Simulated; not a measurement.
# CH5BF2S: the cost of one run

Program: an electronic-structure code, Gaussian basis. Level of theory: PBE0-D4, def2-SVP first, then def2-TZVP. These are calculated values, not measurements.

152 further runs of the same task are left out: 152 set aside as unsound or not needed.

### 1 The system as given

The guess: 10 atoms, charge 0, spin multiplicity 1.

Atoms are counted from 1 here; the program's logs count them from 0.

Bond lengths: B1–S2 2.114 Å, B1–F3 1.336 Å, B1–F4 1.342 Å, B1–H5 1.425 Å, B1–C6 1.785 Å, S2–H7 1.330 Å, C6–H8 1.092 Å, C6–H9 1.088 Å, C6–H10 1.088 Å. Angles: S2–B1–F3 108.9°, S2–B1–F4 107.6°, S2–B1–H5 53.7°, S2–B1–C6 104.2°, F3–B1–F4 116.2°, F3–B1–H5 123.0°, F3–B1–C6 109.9°, F4–B1–H5 120.9°, F4–B1–C6 109.4°, H5–B1–C6 50.4°, B1–S2–H7 93.3°, B1–C6–H8 93.7°, B1–C6–H9 118.2°, B1–C6–H10 118.7°, H8–C6–H9 106.2°, H8–C6–H10 105.9°, H9–C6–H10 110.9°.

As a file:

```
atom    x (Å)    y (Å)    z (Å)
  B1   0.1437  -0.7000  -0.4046
  S2   1.2233   0.7350  -1.5207
  F3  -0.6633  -1.3726  -1.2304
  F4   1.0332  -1.4339   0.2823
  H5   0.0823   0.7147  -0.2420
  C6  -0.8270   0.2728   0.7353
  H7   2.2603   0.7137  -0.6880
  H8  -1.3110  -0.5998   1.1777
  H9  -0.3112   0.7779   1.5489
 H10  -1.6302   0.8921   0.3415
```

Distances that are to change: B1–C6 1.79 Å, S2–H5 1.71 Å, B1–S2 2.11 Å, H5–C6 1.41 Å.

### 2 Relaxing the guess with the reacting distances held

hold/in.yaml

```yaml
crystal:
  periodic: [false, false, false]
  atoms:
    - {symbol: B, position_ang: [0.143700, -0.700000, -0.404600]}
    - {symbol: S, position_ang: [1.223300, 0.735000, -1.520700]}
    - {symbol: F, position_ang: [-0.663300, -1.372600, -1.230400]}
    - {symbol: F, position_ang: [1.033200, -1.433900, 0.282300]}
    - {symbol: H, position_ang: [0.082300, 0.714700, -0.242000]}
    - {symbol: C, position_ang: [-0.827000, 0.272800, 0.735300]}
    - {symbol: H, position_ang: [2.260300, 0.713700, -0.688000]}
    - {symbol: H, position_ang: [-1.311000, -0.599800, 1.177700]}
    - {symbol: H, position_ang: [-0.311200, 0.777900, 1.548900]}
    - {symbol: H, position_ang: [-1.630200, 0.892100, 0.341500]}
basis:
  gaussian: {orbitals: def2-SVP}
hamiltonian: {xc: pbe0, dispersion: d4}
relax: {f_tol: 0.04, max_steps: 150, escape_saddle: false, constraints: [{distance: [0, 5]}, {distance: [1, 4]}, {distance: [0, 1]}, {distance: [4, 5]}]}
```

Launch:

```bash
$ dft run in.yaml --threads 4 --pin off --events-out ev --progress --plain --max-ram 9574MiB
```

**Question.** How long does this run take on 4 threads of Intel Xeon at 2.50GHz, shared host?

About 16 s.
